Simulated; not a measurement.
# Ba2Na2Pb: one candidate structure, part 3 of 3

Aim: relax Ba2Na2Pb from this start, YAl2Si2 type (P-3m1, No. 164), and see where it ends.

DFT PBE, scalar-relativistic, plane waves, PAW.

### Step 5. Changed: mp_grid.shift [0.5, 0.5, 0.5]

input.yaml

```yaml
crystal:
  lattice:
    - [5.3750296941, 0.0, 0.0]
    - [-2.687514847, 4.6549122612, 0.0]
    - [0.0, 0.0, 9.2036663989]
  atoms:
    - { symbol: Na, position: [0.3333333333, 0.6666666667, 0.0888890714] }
    - { symbol: Na, position: [0.6666666667, 0.3333333333, 0.9111109286] }
    - { symbol: Ba, position: [0.3333333333, 0.6666666667, 0.7011950793] }
    - { symbol: Ba, position: [0.6666666667, 0.3333333333, 0.2988049207] }
    - { symbol: Pb, position: [0.0, 0.0, 0.0] }
basis:
  ecutwfc: 420
kpoints:
  mp_grid: { grid: [12, 12, 4], shift: [0.5, 0.5, 0.5] }
hamiltonian:
  xc: pbe
scf:
  occupations: { method: gaussian, width: 0.1 }
output:
  forces: true
  eigenvalues: true
  stress: true
```

Launch:

```console
dft run input.yaml --threads 1 --pin off --max-ram 2560MiB --backend cpu --events-out ev --progress --plain --runs-dir out
```

Log, cut to the lines that bear on the results:

```text
Warning: crystal.symmetry: narrowed to the stabiliser of the k-point mesh — unitary ops 12 → 4; excluded 8 operations that carry a point of the 12×12×4 mesh (shift [0.5, 0.5, 0.5]) off the mesh (the run samples exactly the mesh kpoints.mp_grid names, as under crystal.symmetry.detect: [...]
Warning: RAYON_NUM_THREADS=1 ignored (pool sized by the plan → 1); use --threads N
[...]
Pseudopotentials: kind: paw
Pseudopotential: Na, paw, valence charge 9, recommended cutoff 420 eV (normal), Na.paw
Pseudopotential: Ba, paw, valence charge 10, recommended cutoff 420 eV (normal), Ba.paw
[...]
Entropy (-TS):   -0.017364 eV (-3.473 meV/atom)
Fermi energy:    5.100546 eV
[...]
--- Forces (eV/Å), atoms counted from 1 ---
  atom   1  Na    -0.00023118     0.00013347    -0.00385586
  atom   2  Na     0.00023118    -0.00013347     0.00385586
  atom   3  Ba    -0.00006842     0.00003950     0.00362177
  atom   4  Ba     0.00006842    -0.00003950    -0.00362177
  atom   5  Pb     0.00000000    -0.00000000     0.00000000
[...]
--- Stress (GPa, compression-positive) ---
        0.003410      -0.000078       0.000213
       -0.000078       0.003320      -0.000123
        0.000213      -0.000123       0.000608
  P = ⅓ Tr σ = 0.0024 GPa (0.024 kbar)
--- Band table (eV; the first three rows and the last of 156) ---
[...]
```

It took 65 s on 1 thread of Arm Neoverse V2, shared host; peak memory 0.98 GiB.

| run | ending | energy change | pressure (GPa) | gap (eV) | force (eV/Å) | cycles | time |
| --- | --- | --- | --- | --- | --- | --- | --- |
| step 4 | converged | 0 | 0.0 | 0.00 | 0.00 | - | 3.5 min |
| variant | converged | -0.7 meV/atom | 0.0 | 0.00 | 0.00 | 8 | 65 s |

Changing the k-point mesh moves the energy by -0.7 meV/atom. Sampling errors of the energy have no fixed sign.

### Step 6. Results

This closing draws on all 3 parts. Changes of volume or cell count from the first structure of part 1.

Formation energies count from the elements, computed with the same settings in runs not shown here.

```
                          quantity                                                                       value
                              cell  a = 5.375 Å, b = 5.375 Å, c = 9.204 Å, α = 90.00°, β = 90.00°, γ = 120.00°
                       space group                                                             P-3m1 (No. 164)
                            volume                                                               46.06 Å³/atom
                   gap on the mesh                                                                none (metal)
formation energy from the elements                                                              -0.081 eV/atom
```

In words: The space group stayed P-3m1, and from the first guess the volume went from 32.82 to 46.06 Å³/atom. With -0.08 eV/atom it lies under the elements, which doesn't yet make it stable against other compounds of them. The runs treat Pb without spin-orbit coupling.
